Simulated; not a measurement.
# Na3Se: one candidate structure, part 3 of 4

Where does Na3Se go from the start given, A15 type (Pm-3n, No. 223)?

DFT PBE, scalar-relativistic, plane waves, PAW.

## 5. Relaxation repeated

input.yaml reads:

```yaml
crystal:
  lattice:
    - [5.9592965146, 0.0, 0.0]
    - [0.0, 5.9592965146, 0.0]
    - [0.0, 0.0, 5.9592965146]
  atoms:
    - { symbol: Na, position: [0.0, 0.5, 0.25] }
    - { symbol: Na, position: [0.0, 0.5, 0.75] }
    - { symbol: Na, position: [0.25, 0.0, 0.5] }
    - { symbol: Na, position: [0.75, 0.0, 0.5] }
    - { symbol: Na, position: [0.5, 0.75, 0.0] }
    - { symbol: Na, position: [0.5, 0.25, 0.0] }
    - { symbol: Se, position: [0.0, 0.0, 0.0] }
    - { symbol: Se, position: [0.5, 0.5, 0.5] }
basis:
  ecutwfc: 420
kpoints:
  mp_grid: { grid: [6, 6, 6] }
hamiltonian:
  xc: pbe
scf:
  occupations: { method: gaussian, width: 0.1 }
output:
  forces: true
  stress: true
  eigenvalues: true
relax:
  adjacent_minimum: "off"
  f_tol: 0.01
  max_steps: 80
  cell: { stress_tol: 0.05 }
```

Run with:

```sh
$ dft run input.yaml --threads 1 --pin off --max-ram 2560MiB --backend cpu --events-out ev --progress --plain --runs-dir out
```

Output, shortened:

```text
Warning: RAYON_NUM_THREADS=1 ignored (pool sized by the plan → 1); use --threads N
[...]
Pseudopotentials: kind: paw
Pseudopotential: Na, paw, valence charge 9, recommended cutoff 420 eV (normal), Na.paw
Pseudopotential: Se, paw, valence charge 16, recommended cutoff 420 eV (normal), Se.paw
Functional definition: PBE
[...]
Crystal: 8 atoms, lattice volume = 211.634 Å³
[...]
  cell:  # Å, volume = 211.6338 Å³
    - [5.9592965146, 0.0, 0.0]
    - [0.0, 5.9592965146, 0.0]
    - [0.0, 0.0, 5.9592965146]
  atoms:
    - { symbol: Na, position: [0.0, 0.5, 0.25] }
    - { symbol: Na, position: [0.0, 0.5, 0.7500000000000001] }
    - { symbol: Na, position: [0.25, 0.0, 0.5] }
    - { symbol: Na, position: [0.7500000000000001, 0.0, 0.5] }
    - { symbol: Na, position: [0.5, 0.7500000000000001, 0.0] }
    - { symbol: Na, position: [0.5, 0.25, 0.0] }
    - { symbol: Se, position: [0.0, 0.0, 0.0] }
    - { symbol: Se, position: [0.5, 0.5, 0.5] }
```

Wall time 31 s (1 thread of Arm Neoverse V1, shared host); peak memory 0.48 GiB.

The steps of the relaxation:

| step | energy from step 1 (eV/cell) | largest force component (eV/Å) | pressure (GPa) | volume (Å³) |
| --- | --- | --- | --- | --- |
| 1 | 0.0000 | 0.0000 | 0.04 | 211.63 |
| 2 | 0.0000 | 0.0000 | 0.04 | 211.63 |

Step 1 is the start. Step 2 repeats the geometry before it on a plane-wave basis chosen anew for that cell, so its energy need not be comparable with the rows above.

|  | before | after | change |
| --- | --- | --- | --- |
| a (Å) | 5.959 | 5.959 | 0.0 % |
| b (Å) | 5.959 | 5.959 | 0.0 % |
| c (Å) | 5.959 | 5.959 | 0.0 % |
| volume (Å³/atom) | 26.45 | 26.45 | 0.0 % |
| shortest distance (Å) | 2.980 | 2.980 | 0.0 % |
| space group (0.01 Å) | Pm-3n | Pm-3n | same |

The run keeps the 48 symmetry operations of the start, so it could not have lowered the symmetry.

## 6. A further run, with the input changed

input.yaml, as its differences from that of step 5:

```diff
@@ -6,3 +6,3 @@
   atoms:
-    - { symbol: Na, position: [0.0, 0.5, 0.25] }
+    - { symbol: Na, position: [0.0, 0.5, 0.25], spin: 2.0 }
     - { symbol: Na, position: [0.0, 0.5, 0.75] }
@@ -22,10 +22,6 @@
   occupations: { method: gaussian, width: 0.1 }
+  max_iter: 60
 output:
   forces: true
+  eigenvalues: true
   stress: true
-  eigenvalues: true
-relax:
-  adjacent_minimum: "off"
-  f_tol: 0.01
-  max_steps: 80
-  cell: { stress_tol: 0.05 }
```

Run with:

```sh
$ dft run input.yaml --threads 1 --pin off --max-ram 2560MiB --backend cpu --events-out ev --progress --plain --runs-dir out
```

Output:

```text
Error: inconsistent input (magnetization.spin_polarized): false but per-atom `spin:`, `per_species`, `initial_magnetization`, `magnetic_field`, or `spin_locking` is set
```

Run time: 0.04 s. Hardware: 1 thread of Arm Neoverse V1, shared host; peak memory 0.03 GiB.

## 7. What went wrong

Nothing was computed: the input was turned down at the start. Its message: «inconsistent input (magnetization.spin_polarized): false but per-atom `spin:`, `per_species`, `initial_magnetization`, `magnetic_field`, or `spin_locking` is set»

The atoms carry spins in the input while the run has one spin channel.

The cure: switch spin polarisation on, or remove the moments.

## 8. Reference for the rattle test

input.yaml, as its differences from that of step 5:

```diff
@@ -17,3 +17,3 @@
 kpoints:
-  mp_grid: { grid: [6, 6, 6] }
+  mp_grid: { grid: [4, 4, 4] }
 hamiltonian:
@@ -26,6 +26 @@
   eigenvalues: true
-relax:
-  adjacent_minimum: "off"
-  f_tol: 0.01
-  max_steps: 80
-  cell: { stress_tol: 0.05 }
```

Run with:

```sh
$ dft run input.yaml --threads 1 --pin off --max-ram 2560MiB --backend cpu --events-out ev --progress --plain --runs-dir out
```

Output, shortened:

```text
[...]
SCF converged after 7 iterations
Free energy (F): -19860.789794 eV
[...]
E sigma→0 (E₀):  -19860.785564 eV
Entropy (-TS):   -0.008459 eV (-1.057 meV/atom)
Fermi energy:    5.103789 eV
[...]
--- Forces (eV/Å), atoms counted from 1 ---
  atom   1  Na     0.00000000     0.00000000     0.00000000
  atom   2  Na     0.00000000     0.00000000     0.00000000
  atom   3  Na     0.00000000     0.00000000     0.00000000
[...]
  atom   5  Na    -0.00000000    -0.00000000     0.00000000
  atom   6  Na     0.00000000     0.00000000     0.00000000
  atom   7  Se     0.00000000     0.00000000    -0.00000000
  atom   8  Se     0.00000000     0.00000000    -0.00000000
[...]
--- Stress (GPa, compression-positive) ---
        0.031246       0.000000       0.000000
       -0.000000       0.031246       0.000000
        0.000000       0.000000       0.031246
  P = ⅓ Tr σ = 0.0312 GPa (0.312 kbar)
--- Band table (eV; the first three rows and the last of 10) ---
[...]
```

Wall time 6.3 s (1 thread of Arm Neoverse V1, shared host); peak memory 0.42 GiB.

(Part 3 of 4 ends here.)
